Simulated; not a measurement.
# ZrW: a trial structure relaxed

Aim: relax ZrW from this start, CaSi type (Cmcm, No. 63), and see where it ends.

Computed with an electronic-structure code (DFT PBE, scalar-relativistic, plane waves, PAW, unless a step's input says otherwise).

## (1) The structure to begin with

It takes space group Cmcm (No. 63, orthorhombic). The conventional cell has a = 4.217 Å, b = 9.917 Å, c = 3.592 Å, α = 90.00°, β = 90.00°, γ = 90.00°. Around Zr (site symmetry m2m) lie 7 W at 2.86 to 2.96 Å. Around W (site symmetry m2m) lie 2 W at 2.27 Å.

Structure file:

```xyz
4
Lattice="2.1084 -4.9587 0.0000 2.1084 4.9587 0.0000 0.0000 0.0000 3.5921" Properties=species:S:1:pos:R:3 pbc="T T T"
Zr    2.1084   -1.3884    0.8980
Zr    2.1084    1.3884    2.6941
W     2.1084   -4.2645    0.8980
W     2.1084    4.2645    2.6941
```

## (2) Quick check of gap, pressure and forces

File input.yaml:

```yaml
crystal:
  lattice:
    - [2.1084158772, -4.9586817853, 0.0]
    - [2.1084158772, 4.9586817853, 0.0]
    - [0.0, 0.0, 3.5921159389]
  atoms:
    - { symbol: Zr, position: [0.64, 0.36, 0.25] }
    - { symbol: Zr, position: [0.36, 0.64, 0.75] }
    - { symbol: W, position: [0.93, 0.07, 0.25] }
    - { symbol: W, position: [0.07, 0.93, 0.75] }
basis:
  ecutwfc: 420
kpoints:
  mp_grid: { grid: [6, 6, 6] }
hamiltonian:
  xc: pbe
scf:
  occupations: { method: gaussian, width: 0.1 }
  lower_state_search: "off"
output:
  forces: true
  stress: true
  eigenvalues: true
```

Run with:

```sh
$ dft run input.yaml --threads 1 --pin off --max-ram 2560MiB --backend cpu --events-out ev --progress --plain --runs-dir out
```

The program printed, cut to the lines that bear on the results:

```text
Warning: RAYON_NUM_THREADS=1 ignored (pool sized by the plan → 1); use --threads N
[...]
Pseudopotentials: kind: paw
Pseudopotential: Zr, paw, valence charge 12, recommended cutoff 420 eV (normal), Zr.paw
Pseudopotential: W, paw, valence charge 14, recommended cutoff 420 eV (normal), W.paw
Functional definition: PBE
[...]
Crystal: 4 atoms, lattice volume = 75.111 Å³
Basis set: ecut = 420 eV, 1447 PW (Γ), exchange–correlation on 80×80×50 points (8 copies of the dense FFT grid, shifted against one another)
Bands: 32, of which v1, the nominal top of the filled ones, is band 26 counted from 1 (25 counted from 0)
Symmetry: 8 space group operations
Space group: Cmcm (ITA 63), of the structure as read, at distance tolerance 4.2e-5 Å
k-points: 52 of 216
[...]
SCF iter   1: F=—  HF=-29134.022058 eV  |F-HF|=—  |Δ(HF+E_count)|=         —  Δρ=8.66e-3  dr2=1.07e-1  ethr=1.77e-3  ⟨swp⟩=4.2  Hψ=6712  notcnv=0
[...]
SCF iter   7: F=-29134.001381 eV  HF=-29134.001381 eV  |F-HF|=9.08e-9  |Δ(HF+E_count)|=   5.95e-9  Δρ=3.05e-6  dr2=1.30e-8  ethr=1.92e-10  ⟨swp⟩=7.1  Hψ=6407  notcnv=0
[...]
SCF converged after 7 iterations
Free energy (F): -29134.001381 eV
[...]
E sigma→0 (E₀):  -29133.986570 eV
Entropy (-TS):   -0.029622 eV (-7.405 meV/atom)
Fermi energy:    17.984611 eV
[...]
--- Forces (eV/Å), atoms counted from 1 ---
  atom   1  Zr     0.00000000    -1.29679692     0.00000000
  atom   2  Zr     0.00000000     1.29679692     0.00000000
  atom   3  W      0.00000000     5.85503923     0.00000000
  atom   4  W      0.00000000    -5.85503923     0.00000000
[...]
--- Stress (GPa, compression-positive) ---
       21.192167       0.000000       0.000000
        0.000000      30.808450       0.000000
        0.000000       0.000000      34.165793
  P = ⅓ Tr σ = 28.7221 GPa (287.221 kbar)
--- Band table (eV; the first three rows and the last of 52) ---
[...]
```

Wall time 7.5 s (1 thread of Arm Neoverse V1, shared host); peak memory 0.4 GiB.

Read-out: pressure 28.7 GPa, largest force 5.86 eV/Å, gap on this mesh none (metal). With stress or forces this large, a rough relaxation on a coarse mesh goes ahead of the careful one.

## (3) A loose first relaxation

input.yaml, as its differences from that of step 2:

```diff
@@ -13,3 +13,3 @@
 kpoints:
-  mp_grid: { grid: [6, 6, 6] }
+  mp_grid: { grid: [4, 4, 6] }
 hamiltonian:
@@ -23 +23,6 @@
   eigenvalues: true
+relax:
+  adjacent_minimum: "off"
+  f_tol: 0.04
+  max_steps: 70
+  cell: { stress_tol: 0.4 }
```

Run with:

```sh
$ dft run input.yaml --threads 1 --pin off --max-ram 2560MiB --backend cpu --events-out ev --progress --plain --runs-dir out
```

The program printed:

```text
Warning: RAYON_NUM_THREADS=1 ignored (pool sized by the plan → 1); use --threads N
Engine: dft, aarch64-unknown-linux-gnu
Pseudopotentials: kind: paw
Pseudopotential: Zr, paw, valence charge 12, recommended cutoff 420 eV (normal), Zr.paw
Pseudopotential: W, paw, valence charge 14, recommended cutoff 420 eV (normal), W.paw
Functional definition: PBE
  parameter kappa = 0.804
  parameter beta = 0.06672455060314922
  exchange = pbe_x(kappa = kappa, mu = beta*pi^2/3)
  correlation = pbe_c(beta = beta)
Crystal: 4 atoms, lattice volume = 75.111 Å³
Basis set: ecut = 420 eV, 1447 PW (Γ), exchange–correlation on 80×80×50 points (8 copies of the dense FFT grid, shifted against one another)
Bands: 32, of which v1, the nominal top of the filled ones, is band 26 counted from 1 (25 counted from 0)
Symmetry: 8 space group operations
Space group: Cmcm (ITA 63), of the structure as read, at distance tolerance 4.2e-5 Å
k-points: 28 of 96
Non-local potential: Zr, projectors of the file, l = 0: 3, l = 1: 2, l = 2: 2, l = 3: 2
Non-local potential: W, projectors of the file, l = 0: 3, l = 1: 2, l = 2: 2, l = 3: 1
PAW form: soft (Blöchl's): semilocal exchange-correlation on the pseudo side does not see the compensation charge
PAW one-centre angular grid: Zr, 590 points (default); XC on 64 Gauss nodes
PAW one-centre angular grid: W, 590 points (default); XC on 64 Gauss nodes
Initial density: superposition of atomic densities (neutral atoms: chi_scale 0, normalization atom), corrected by the library's trained network
Initial wavefunctions: pseudopotential atomic-orbital guess
Functional: x = pbe(κ = 0.804, μ = 0.2195149727645171), c = pbe(β = 0.06672455060314922)
SCF iter   1: F=—  HF=-29134.010648 eV  |F-HF|=—  |Δ(HF+E_count)|=         —  Δρ=8.55e-3  dr2=9.39e-2  ethr=1.77e-3  ⟨swp⟩=4.3  Hψ=3587  notcnv=0
preconditioner: auto → Kerker (q_TF=auto, 2.566 Å⁻¹)  [metal: Δε(μ)=0.001 eV  Ē_g=4.188 eV  σ=0.100 eV  W_gap=0.00  n_scr=26 (ndim 8)  ℏωp=19.2 eV  f_vac=0.000  D(μ)=6.03/eV (n_scr^D=68)]
SCF iter   2: F=—  HF=-29133.998085 eV  |F-HF|=—  |Δ(HF+E_count)|=   1.26e-2  Δρ=4.64e-3  dr2=2.50e-2  ethr=1.81e-4  ⟨swp⟩=1.0  Hψ=1120  notcnv=0
SCF iter   3: F=—  HF=-29133.992920 eV  |F-HF|=—  |Δ(HF+E_count)|=   5.16e-3  Δρ=1.59e-3  dr2=4.78e-3  ethr=4.80e-5  ⟨swp⟩=1.9  Hψ=950  notcnv=0
SCF iter   4: F=—  HF=-29133.991940 eV  |F-HF|=—  |Δ(HF+E_count)|=   9.80e-4  Δρ=4.19e-4  dr2=1.42e-4  ethr=9.19e-6  ⟨swp⟩=2.0  Hψ=1101  notcnv=0
SCF iter   5: F=—  HF=-29133.991918 eV  |F-HF|=—  |Δ(HF+E_count)|=   2.25e-5  Δρ=7.56e-5  dr2=3.25e-6  ethr=2.73e-7  ⟨swp⟩=2.0  Hψ=1162  notcnv=0
SCF iter   6: F=—  HF=-29133.991922 eV  |F-HF|=—  |Δ(HF+E_count)|=   4.54e-6  Δρ=1.54e-5  dr2=2.33e-7  ethr=6.26e-9  ⟨swp⟩=2.0  Hψ=1431  notcnv=0
SCF iter   7: F=-29133.991922 eV  HF=-29133.991922 eV  |F-HF|=4.85e-9  |Δ(HF+E_count)|=   3.19e-9  Δρ=2.58e-6  dr2=8.02e-9  ethr=1.92e-10  ⟨swp⟩=7.2  Hψ=3390  notcnv=0
SCF 1 converged in 7 iterations: F = -29133.991922 eV  dr2 = 8.02e-9
relax step   1: F+E_penalty+E_count = -29133.99192219 eV  Δ(F+E_penalty+E_count) = +0.000e0 eV  max|allowed force component| = 5.787e0 eV/Å  Δτ_max = 0.0000 Å  P = +28.488 GPa  Ω = 75.111 Å³  (7 SCF iters, dr2 threshold 1.00e-7 eV, accepted)
Crystal: 4 atoms, lattice volume = 85.727 Å³
Basis set: ecut = 420 eV, 1683 PW (Γ), exchange–correlation on 80×80×50 points (8 copies of the dense FFT grid, shifted against one another)
Initial density: handed on by an earlier stage of this run
Initial wavefunctions: those handed on with the density
SCF iter   1: F=—  HF=-29135.606862 eV  |F-HF|=—  |Δ(HF+E_count)|=         —  Δρ=2.66e-2  dr2=1.90e0  ethr=3.10e-3  ⟨swp⟩=8.0  Hψ=3833  notcnv=0
preconditioner: auto → Kerker (q_TF=auto, 2.510 Å⁻¹)  [metal: Δε(μ)=0.014 eV  Ē_g=3.563 eV  σ=0.100 eV  W_gap=0.08  n_scr=26 (ndim 8)  ℏωp=17.9 eV  f_vac=0.000  D(μ)=5.25/eV (n_scr^D=48)]
SCF iter   2: F=—  HF=-29135.407608 eV  |F-HF|=—  |Δ(HF+E_count)|=   1.99e-1  Δρ=1.35e-2  dr2=5.52e-1  ethr=3.10e-3  ⟨swp⟩=1.0  Hψ=1120  notcnv=0  defer=1
SCF iter   3: F=—  HF=-29135.315090 eV  |F-HF|=—  |Δ(HF+E_count)|=   9.25e-2  Δρ=2.45e-3  dr2=1.66e-2  ethr=1.06e-3  ⟨swp⟩=2.0  Hψ=1273  notcnv=0  defer=19
SCF iter   4: F=—  HF=-29135.310953 eV  |F-HF|=—  |Δ(HF+E_count)|=   4.14e-3  Δρ=5.87e-4  dr2=4.33e-4  ethr=3.19e-5  ⟨swp⟩=2.0  Hψ=1190  notcnv=0  defer=19
SCF iter   5: F=—  HF=-29135.310881 eV  |F-HF|=—  |Δ(HF+E_count)|=   7.24e-5  Δρ=1.19e-4  dr2=1.27e-5  ethr=8.32e-7  ⟨swp⟩=2.1  Hψ=1153  notcnv=0  defer=19
SCF iter   6: F=—  HF=-29135.310889 eV  |F-HF|=—  |Δ(HF+E_count)|=   8.01e-6  Δρ=2.65e-5  dr2=5.66e-7  ethr=2.45e-8  ⟨swp⟩=2.4  Hψ=1368  notcnv=0  defer=19
SCF iter   7: F=-29135.310889 eV  HF=-29135.310889 eV  |F-HF|=1.87e-9  |Δ(HF+E_count)|=   7.27e-8  Δρ=4.74e-6  dr2=1.66e-8  ethr=7.69e-10  ⟨swp⟩=7.6  Hψ=3446  notcnv=0
SCF 2 converged in 7 iterations: F = -29135.310889 eV  dr2 = 1.66e-8
relax step   2: F+E_penalty+E_count = -29135.31088867 eV  Δ(F+E_penalty+E_count) = -1.319e0 eV  max|allowed force component| = 4.796e-1 eV/Å  Δτ_max = 0.1193 Å  P = -3.792 GPa  Ω = 85.727 Å³  energy of the carried Pulay correction = -2.804e-3 eV  (7 SCF iters, dr2 threshold 4.00e-7 eV, accepted)
Crystal: 4 atoms, lattice volume = 84.018 Å³
Basis set: ecut = 420 eV, 1637 PW (Γ), exchange–correlation on 80×80×50 points (8 copies of the dense FFT grid, shifted against one another)
iter 1 solved again at ethr=3.52e-4 eV; its pass at ethr=3.10e-3 eV (dr2=1.83e-1 eV) is discarded
SCF iter   1: F=—  HF=-29135.610478 eV  |F-HF|=—  |Δ(HF+E_count)|=         —  Δρ=9.63e-3  dr2=1.83e-1  ethr=3.52e-4  ⟨swp⟩=1.0  Hψ=5152  notcnv=0
preconditioner: auto → Kerker (q_TF=auto, 2.519 Å⁻¹)  [metal: Δε(μ)=0.058 eV  Ē_g=3.702 eV  σ=0.100 eV  W_gap=0.32  n_scr=26 (ndim 8)  ℏωp=18.1 eV  f_vac=0.000  D(μ)=3.66/eV (n_scr^D=28)]
SCF iter   2: F=—  HF=-29135.584575 eV  |F-HF|=—  |Δ(HF+E_count)|=   2.59e-2  Δρ=5.36e-3  dr2=5.83e-2  ethr=3.52e-4  ⟨swp⟩=1.0  Hψ=897  notcnv=0
SCF iter   3: F=—  HF=-29135.572472 eV  |F-HF|=—  |Δ(HF+E_count)|=   1.21e-2  Δρ=6.76e-4  dr2=6.87e-4  ethr=1.12e-4  ⟨swp⟩=2.0  Hψ=1163  notcnv=0
SCF iter   4: F=—  HF=-29135.572335 eV  |F-HF|=—  |Δ(HF+E_count)|=   1.37e-4  Δρ=1.48e-4  dr2=2.86e-5  ethr=1.32e-6  ⟨swp⟩=2.0  Hψ=1175  notcnv=0
SCF iter   5: F=—  HF=-29135.572329 eV  |F-HF|=—  |Δ(HF+E_count)|=   5.71e-6  Δρ=3.23e-5  dr2=1.17e-6  ethr=5.50e-8  ⟨swp⟩=2.0  Hψ=1152  notcnv=0
SCF iter   6: F=-29135.572329 eV  HF=-29135.572329 eV  |F-HF|=3.18e-9  |Δ(HF+E_count)|=   1.22e-7  Δρ=7.77e-6  dr2=4.92e-8  ethr=7.69e-10  ⟨swp⟩=6.0  Hψ=3606  notcnv=0
SCF 3 converged in 6 iterations: F = -29135.572329 eV  dr2 = 4.92e-8
relax step   3: F+E_penalty+E_count = -29135.57232918 eV  Δ(F+E_penalty+E_count) = -2.614e-1 eV  max|allowed force component| = 5.014e-1 eV/Å  Δτ_max = 0.0430 Å  P = -2.037 GPa  Ω = 84.018 Å³  energy of the carried Pulay correction = -2.378e-3 eV  (6 SCF iters, dr2 threshold 4.00e-7 eV, accepted)
[... 10 lines left out ...]
relax step   4: F+E_penalty+E_count = -29135.81150472 eV  Δ(F+E_penalty+E_count) = -2.392e-1 eV  max|allowed force component| = 3.763e-1 eV/Å  Δτ_max = 0.0559 Å  P = -1.971 GPa  Ω = 82.825 Å³  energy of the carried Pulay correction = -2.075e-3 eV  (6 SCF iters, dr2 threshold 4.00e-7 eV, accepted)
[... 11 lines left out ...]
relax step   5: F+E_penalty+E_count = -29135.89429669 eV  Δ(F+E_penalty+E_count) = -8.279e-2 eV  max|allowed force component| = 3.877e-1 eV/Å  Δτ_max = 0.0887 Å  P = +0.886 GPa  Ω = 80.654 Å³  energy of the carried Pulay correction = -1.512e-3 eV  (6 SCF iters, dr2 threshold 4.00e-7 eV, accepted)
[... 12 lines left out ...]
relax step   6: F+E_penalty+E_count = -29135.91569258 eV  Δ(F+E_penalty+E_count) = -2.140e-2 eV  max|allowed force component| = 3.207e-2 eV/Å  Δτ_max = 0.0231 Å  P = +0.096 GPa  Ω = 81.591 Å³  energy of the carried Pulay correction = -1.757e-3 eV  (6 SCF iters, dr2 threshold 4.00e-7 eV, accepted)
[... 12 lines left out ...]
relax step   7: F+E_penalty+E_count = -29135.92034503 eV  Δ(F+E_penalty+E_count) = -4.652e-3 eV  max|allowed force component| = 1.183e-2 eV/Å  Δτ_max = 0.0081 Å  P = -0.029 GPa  Ω = 81.615 Å³  energy of the carried Pulay correction = -1.763e-3 eV  (6 SCF iters, dr2 threshold 4.00e-7 eV, accepted)
[... 13 lines left out ...]
relax step   8: F+E_penalty+E_count = -29135.92545971 eV  Δ(F+E_penalty+E_count) = -5.115e-3 eV  max|allowed force component| = 1.165e-2 eV/Å  Δτ_max = 0.0000 Å  P = +0.043 GPa  Ω = 81.615 Å³  stress off target by 4.60e-1 GPa  SCF on the basis re-selected at this cell (its energy is not comparable with the rows above)  (6 SCF iters)
[... 12 lines left out ...]
relax step   9: F+E_penalty+E_count = -29135.92624219 eV  Δ(F+E_penalty+E_count) = -7.825e-4 eV  max|allowed force component| = 1.664e-2 eV/Å  Δτ_max = 0.0082 Å  P = +0.037 GPa  Ω = 81.652 Å³  energy of the carried Pulay correction = -6.304e-6 eV  (6 SCF iters, dr2 threshold 4.00e-7 eV, accepted)
iter 1 solved again at ethr=2.22e-7 eV; its pass at ethr=3.10e-3 eV (dr2=1.15e-4 eV) is discarded
SCF iter   1: F=—  HF=-29135.926233 eV  |F-HF|=—  |Δ(HF+E_count)|=         —  Δρ=4.24e-5  dr2=4.30e-8  ethr=2.22e-7  ⟨swp⟩=3.0  Hψ=5348  notcnv=0
eigensolver tolerance schedule: the retry pair's looser diagonalisation over-reported the residual by 2683.11 of it (diagonalisation noise at 0.24 of the residual, at the tolerance the schedule requests for it); recorded, not acted on — ethr = c·dr2/N_el stays at c = 1.0e-1
preconditioner: auto → Kerker (q_TF=auto, 2.531 Å⁻¹)  [metal: Δε(μ)=0.047 eV  Ē_g=3.835 eV  σ=0.100 eV  W_gap=0.26  n_scr=26 (ndim 8)  ℏωp=18.4 eV  f_vac=0.000  D(μ)=3.62/eV (n_scr^D=28)]
SCF iter   2: F=—  HF=-29135.926242 eV  |F-HF|=—  |Δ(HF+E_count)|=   9.38e-6  Δρ=2.16e-5  dr2=1.16e-8  ethr=8.27e-11  ⟨swp⟩=3.0  Hψ=1908  notcnv=0
iter 3 did not close the SCF: its close was put off for the readings that it lacked (scf_convergence_deferred on its scf_iter line)
SCF iter   3: F=-29135.926243 eV  HF=-29135.926243 eV  |F-HF|=8.00e-11  |Δ(HF+E_count)|=   9.74e-7  Δρ=6.59e-7  dr2=2.50e-10  ethr=2.24e-11  ⟨swp⟩=1.1  Hψ=917  notcnv=0
iter 4 did not close the SCF: its close was put off for the readings that it lacked (scf_convergence_deferred on its scf_iter line)
SCF iter   4: F=-29135.926243 eV  HF=-29135.926243 eV  |F-HF|=2.18e-11  |Δ(HF+E_count)|=  8.37e-11  Δρ=3.10e-7  dr2=7.29e-11  ethr=1.00e-12  ⟨swp⟩=1.1  Hψ=900  notcnv=0
iter 5 did not close the SCF: its close was put off for the readings that it lacked (scf_convergence_deferred on its scf_iter line)
SCF iter   5: F=-29135.926243 eV  HF=-29135.926243 eV  |F-HF|=3.64e-12  |Δ(HF+E_count)|=  4.37e-11  Δρ=5.76e-8  dr2=1.49e-12  ethr=1.00e-12  ⟨swp⟩=1.0  Hψ=896  notcnv=0
iter 6 did not close the SCF: its close was put off for the readings that it lacked (scf_convergence_deferred on its scf_iter line)
SCF iter   6: F=-29135.926243 eV  HF=-29135.926243 eV  |F-HF|=1.82e-11  |Δ(HF+E_count)|=  1.46e-11  Δρ=2.03e-8  dr2=1.74e-13  ethr=1.00e-12  ⟨swp⟩=1.0  Hψ=896  notcnv=0
SCF iter   7: F=-29135.926243 eV  HF=-29135.926243 eV  |F-HF|=7.28e-12  |Δ(HF+E_count)|=  1.46e-11  Δρ=5.46e-9  dr2=1.76e-14  ethr=1.00e-12  ⟨swp⟩=1.4  Hψ=1926  notcnv=0
SCF 10 converged in 7 iterations: F = -29135.926243 eV  dr2 = 1.76e-14
relax step  10: F+E_penalty+E_count = -29135.92624288 eV  Δ(F+E_penalty+E_count) = -6.931e-7 eV  max|allowed force component| = 1.667e-2 eV/Å  Δτ_max = 0.0000 Å  P = +0.037 GPa  Ω = 81.652 Å³  stress off target by 1.19e-1 GPa  SCF on the basis re-selected at this cell (its energy is not comparable with the rows above)  (7 SCF iters)
basis re-selected at this cell: Δ(F+E_penalty+E_count) = -6.931e-7 eV, ΔP = +0.000 GPa vs the last step (what re-selecting the basis moved, of the pressure what is left beyond the Pulay correction that the steps carried, after the strain that the cell walked since its last selection, with what the two solves' SCF thresholds leave and, on support functions, any second-order correction that the steps lacked; it is no measure of the basis error at this ecutwfc). This SCF's stress stands 1.19e-1 GPa from its target on what of the cell is left free (relax.cell.stress_tol is 4.00e-1 GPa) and its largest allowed force component is 1.67e-2 eV/Å (relax.f_tol is 4.00e-2 eV/Å): within both
SCF converged after 7 iterations
Free energy (F): -29135.926243 eV
Harris-Foulkes:  -29135.926243 eV  (|F-HF|=7.28e-12)
Internal energy: -29135.908168 eV  (E = F + TS)
E sigma→0 (E₀):  -29135.917205 eV
Entropy (-TS):   -0.018075 eV (-4.519 meV/atom)
Fermi energy:    16.322227 eV
--- Per-component energies (eV) ---
  E_band       = -455.647539
  E_kinetic    = 1563.756174
  E_local      = -2973.656719  (includes V_loc(G=0)·N_el)
  E_nonlocal   = 166.161992
  E_hartree    = 1028.147255
  E_xc         = -855.055328
  E_vxc        = -856.767690  (∫ρ·V_xc dr)
  E_paw        = -23033.877397  (= ΣΔE_a)
  E_vpaw       = -411.435732  (= ΣTr[D̂ρ^β])
  E_aug_tail   = -0.000077  (compensation charges beyond the density's cutoff)
  E_ewald      = -5031.384067
  E_smearing   = -0.018075  (= −TS)
  E_closure    = 0.000000  (closes the sum)
  Σ components = -29135.926243   (vs F -29135.926243, Δ=0.00e0)
--- Forces (eV/Å), atoms counted from 1 ---
  atom   1  Zr     0.00000000    -0.01667486     0.00000000
  atom   2  Zr     0.00000000     0.01667486     0.00000000
  atom   3  W      0.00000000     0.01229425     0.00000000
  atom   4  W      0.00000000    -0.01229425     0.00000000
  max |Σ_I F_I| component: 5.20e-18 eV/Å
--- Stress (GPa, compression-positive) ---
        0.009479       0.000000       0.000000
        0.000000       0.118714       0.000000
        0.000000       0.000000      -0.016003
  P = ⅓ Tr σ = 0.0374 GPa (0.374 kbar)
--- Band table (eV; the first three rows and the last of 28) ---
  k-point 0: bands = ["-57.1982", "-57.0180", "-32.1718", "-32.1087", "-21.9745", "-21.7211", "-21.4769", "-21.2371", "-21.0158", "-20.9572", "-10.4561", "-10.1923", "-10.1802", "-10.0376", "-9.9997", "-9.9162", "9.3319", "11.8169", "13.3124", "13.3144", "13.8367", "14.3723", "14.9847", "15.1135", "15.6376", "15.9362", "16.4078", "17.0100", "18.2166", "18.2352", "18.6301", "19.0848"]
  k-point 1: bands = ["-57.1848", "-57.0287", "-32.1584", "-32.1036", "-21.9870", "-21.8076", "-21.4553", "-21.2473", "-21.0197", "-20.9260", "-10.4236", "-10.1885", "-10.1776", "-10.1626", "-10.0309", "-9.9993", "9.9165", "12.3972", "13.5636", "13.8155", "13.8190", "14.0766", "14.8338", "14.9689", "15.8693", "16.0726", "16.2148", "16.7133", "17.9751", "18.0303", "18.6003", "19.1991"]
  k-point 2: bands = ["-57.1490", "-57.0588", "-32.1283", "-32.0965", "-22.0213", "-21.9551", "-21.4001", "-21.2798", "-21.0004", "-20.9056", "-10.3961", "-10.3725", "-10.1979", "-10.1801", "-10.1734", "-10.0497", "11.4201", "13.2219", "13.6611", "13.7871", "14.3184", "14.5976", "14.7889", "14.8385", "14.9087", "15.6622", "16.6375", "17.0045", "17.9466", "18.1005", "18.8013", "19.0251"]
  k-point 27: bands = ["-57.1025", "-57.1025", "-32.1035", "-32.1035", "-22.0286", "-22.0286", "-21.3344", "-21.3344", "-20.9451", "-20.9451", "-10.5077", "-10.5077", "-10.1720", "-10.1720", "-10.1029", "-10.1029", "13.2611", "13.2611", "13.7665", "13.7665", "13.8622", "13.8622", "14.9427", "14.9427", "15.2679", "15.2679", "16.6570", "16.6570", "18.0159", "18.0159", "19.2106", "19.2106"]
--- Relaxed structure (8 steps of the walk, 8 accepted, 2 SCFs on fresh bases) ---
  F+E_penalty+E_count = -29135.92624288 eV   max|allowed force component| = 1.667e-2 eV/Å   (the final SCF, on the basis selected at the relaxed cell)
  cell:  # Å, volume = 81.6522 Å³
    - [2.422422368077674, -5.163202526466872, 0.0]
    - [2.422422368077674, 5.163202526466872, 0.0]
    - [0.0, 0.0, 3.2641425907289108]
  atoms:
    - { symbol: Zr, position: [0.6316920656084916, 0.36830793439150844, 0.24999999999999997] }
    - { symbol: Zr, position: [0.36830793439150844, 0.6316920656084916, 0.7499999999999998] }
    - { symbol: W, position: [0.9086888221061975, 0.09131117789380244, 0.24999999999999997] }
    - { symbol: W, position: [0.09131117789380244, 0.9086888221061975, 0.7499999999999998] }
```

It took 50 s on 1 thread of Arm Neoverse V1, shared host; peak memory 0.39 GiB.

Relaxation path:

| step | E - E(step 1) (eV/cell) | largest force component (eV/Å) | pressure (GPa) | volume (Å³) |
| --- | --- | --- | --- | --- |
| 1 | 0.0000 | 5.7869 | 28.49 | 75.11 |
| 2 | -1.3190 | 0.4796 | -3.79 | 85.73 |
| 3 | -1.5804 | 0.5014 | -2.04 | 84.02 |
| 4 | -1.8196 | 0.3763 | -1.97 | 82.82 |
| 5 | -1.9024 | 0.3877 | 0.89 | 80.65 |
| 6 | -1.9238 | 0.0321 | 0.10 | 81.59 |
| 7 | -1.9284 | 0.0118 | -0.03 | 81.62 |
| 8 | -1.9335 | 0.0117 | 0.04 | 81.62 |
| 9 | -1.9343 | 0.0166 | 0.04 | 81.65 |
| 10 | -1.9343 | 0.0167 | 0.04 | 81.65 |

Step 1 is the start. Steps 8, 10 each repeat the geometry before them on a plane-wave basis chosen anew, so the energy can jump there without any move.

Lengths and angles in the start's conventional setting:

|  | before | after | change |
| --- | --- | --- | --- |
| a (Å) | 4.217 | 4.845 | +14.9 % |
| b (Å) | 9.917 | 10.326 | +4.1 % |
| c (Å) | 3.592 | 3.264 | -9.1 % |
| volume (Å³/atom) | 18.78 | 20.41 | +8.7 % |
| shortest distance (Å) | 2.270 | 2.494 | +9.9 % |
| space group (0.01 Å) | Cmcm | Cmcm | same |

Forces and stress were held to the start's 8 operations: a distortion of lower symmetry was not tested.

(Continued in part 2 of 2.)
